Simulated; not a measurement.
# LuSI: the cost of one run

Program: an electronic-structure code. Level of theory: DFT PBE+D3(BJ), scalar-relativistic, plane waves, PAW. These are calculated values, not measurements.

**1. Starting point**

It takes space group P3m1 (No. 156, trigonal). Conventional cell: a = 4.195 Å, b = 4.195 Å, c = 32.000 Å, α = 90.00°, β = 90.00°, γ = 120.00°. Lu (site symmetry 3m) has 3 S at 2.96 Å and 3 I at 2.96 Å as nearest neighbours. S (site symmetry 3m) has 3 Lu at 2.96 Å as nearest neighbours. I (site symmetry 3m) has 3 Lu at 2.96 Å as nearest neighbours.

Structure file:

```cif
data_structure
_symmetry_space_group_name_H-M 'P 1'
_symmetry_Int_Tables_number 1
_cell_length_a 4.1945
_cell_length_b 4.1945
_cell_length_c 32.0000
_cell_angle_alpha 90.000
_cell_angle_beta 90.000
_cell_angle_gamma 120.000
_cell_volume 487.58
loop_
_atom_site_label
_atom_site_type_symbol
_atom_site_fract_x
_atom_site_fract_y
_atom_site_fract_z
_atom_site_occupancy
Lu1 Lu 0.00000 0.00000 0.50000 1
S1 S 0.33333 0.66667 0.55337 1
I1 I 0.66667 0.33333 0.44663 1
```

**2. Probe: one point at the start**

The sheet is isolated along c: the input cuts the Coulomb interaction between periodic copies.

File input.yaml:

```yaml
crystal:
  lattice:
    - [4.19454464, 0.0, 0.0]
    - [-2.09727232, 3.6325822155, 0.0]
    - [0.0, 0.0, 32.0]
  atoms:
    - { symbol: Lu, position: [0.0, 0.0, 0.5] }
    - { symbol: S, position: [0.3333333333, 0.6666666667, 0.5533714931] }
    - { symbol: I, position: [0.6666666667, 0.3333333333, 0.4466285069] }
  periodic: [true, true, false]
basis:
  ecutwfc: 420
kpoints:
  mp_grid: { grid: [6, 6, 1] }
hamiltonian:
  xc: pbe
  dispersion: d3bj
scf:
  occupations: { method: gaussian, width: 0.1 }
output:
  forces: true
  stress: true
  eigenvalues: true
```

Command:

```
> dft run input.yaml --threads 2 --pin off --max-ram 5632MiB --backend cpu --events-out ev --progress --plain --runs-dir out
```

**Question.** How long does this run take on 2 threads of Arm Neoverse V1, shared host, and how much memory does it need?

About 5.8 s, with a peak of 0.61 GiB.
